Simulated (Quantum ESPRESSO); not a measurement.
Runs of Quantum ESPRESSO 7.5 on ZrSc2F. Symmetry: P-6m2, No. 187, hexagonal system. Conventional cell: a = 3.862 Å, b = 3.862 Å, c = 4.891 Å, α = 90.00°, β = 90.00°, γ = 120.00°. Zr (site symmetry -6m2) is surrounded by 6 Sc at 2.54 Å. Around Sc (site symmetry 3m) lie 2 Sc at 2.44 to 2.45 Å and 3 F at 2.54 Å and 3 Zr at 2.54 Å. Around F (site symmetry -6m2) lie 6 Sc at 2.54 Å. The cell was built by a generator and needn't be a form met in nature.

```tsv
task	level	potentials or basis	cutoff (eV)	smearing	gap on the mesh (eV)	pressure (GPa)	largest force (eV/Å)
single point	PBE	SSSP 1.3 efficiency PBE	816	fermi-dirac 0.05 eV	none	28.9	3.84
band structure	PBE+D3(BJ)	GBRV 1.5 LDA	612	fermi-dirac 0.05 eV	none	24.2	(a)
real-space fields	PBEsol+D3(BJ)	GBRV 1.5 PBEsol	612	gaussian 0.2 eV	none	20.7	3.73
single point	PBE+D3	SSSP 1.3 efficiency PBE	816	fermi-dirac 0.05 eV	none	26.5	(b)
```

Alike in all rows: no spin polarisation; cell as given; k mesh 8 × 8 × 6.

Question: Fill in the values left out.

Answer: (a) 3.83; (b) 3.79.

Caveats: an odd number of electrons without spin polarisation forces a metal; a magnetic or distorted state may lie lower; so large a pressure means that the cell lies far from this level's equilibrium, or that cutoff or potentials fall short (some runs); pairwise dispersion overbinds metals, which lowers pressure and volume (some runs); the pressure on the cell as given is tens of GPa (some runs); the potentials were made for another functional, which shifts forces and pressure (some runs).

A k mesh can miss the band edges, and the runs leave out spin-orbit coupling on Zr.

A gap of «none» marks a metal or a gap under the smearing width.

Not every run made on this cell is shown here.

Run times: 4 timed runs behind this (inputs of 4 atoms) took 43 to 70 s of wall time each, on one thread of Intel Xeon Platinum 8488C (Sapphire Rapids). For example: PBE single point, 54 s; PBE+D3 single point, 55 s. Each time covers all that its run computed. The hosts were shared with other jobs.
